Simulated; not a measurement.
Crystal: NiMoIrPdW.

```
Ni Mo Pd Ir W
1.0
     4.14670    0.00000    0.00000
    -2.07335    3.59115    0.00000
     0.00000    0.00000    5.41629
Ni Mo Pd Ir W
1 1 1 1 1
Direct
  0.00000 0.00000 0.02221
  0.66667 0.33333 0.45996
  0.33333 0.66667 0.74601
  0.33333 0.66667 0.25641
  0.66667 0.33333 0.99985
```

The cell was built by a generator and needn't be a form met in nature.

Base run:

```yaml
Program: an electronic-structure code
Functional: PBE
Potentials_or_basis: built-in PAW
Cutoff: 420 eV
Density_cutoff: 1680 eV
k_mesh: 7 × 7 × 5
Occupations: fermi-dirac, width 0.05 eV
Spin: collinear spin, ferromagnetic start
Starting_moments: "[1.0, 1.0, 0.0, 0.6, 0.0] μB"
Hubbard_terms: Ir d U = 2 eV, Mo d U = 2 eV, Ni d U = 2 eV, Pd d U = 2 eV, W d U = 2 eV
```

Its results: band gap on the k mesh none (metal or under the smearing width); pressure 0.3 GPa; net moment 0.00 μB per cell; largest force 0.139 eV/Å.

Question: The run is repeated on the same cell with these changes: hubbard terms from Ir d U = 2 eV, Mo d U = 2 eV, Ni d U = 2 eV, Pd d U = 2 eV, W d U = 2 eV to Ir d U = 6 eV, Mo d U = 6 eV, Ni d U = 6 eV, Pd d U = 6 eV, W d U = 6 eV. What comes out?

Answer: Band gap on the k mesh none (metal or under the smearing width); pressure 31.3 GPa; net moment 2.05 μB per cell; site moments Ni +0.91; Mo +2.73; Pd -0.01; Ir -0.14; W -1.76 μB; largest force 3.663 eV/Å.

Caveats: the magnetic or orbital state may not be the lowest; the U is typed as a test and isn't derived for this compound; the pressure on the cell as given is tens of GPa (some runs); forces of over 1 eV/Å show positions far from the minimum, so gaps and moduli don't describe the material at rest (some runs).

Not every run made on this cell is shown here.

Of two timed runs behind this (inputs of 5 atoms), the shorter took 15 s of wall time and the longer 88 s, on 8 threads of Intel Xeon 6975P-C (Granite Rapids). Launch command: `dft run input.yaml --threads 8 --pin off --max-ram 20480MiB --backend cpu --events-out ev --progress --plain --runs-dir out`. The hosts were shared with other jobs. The program was a development build.
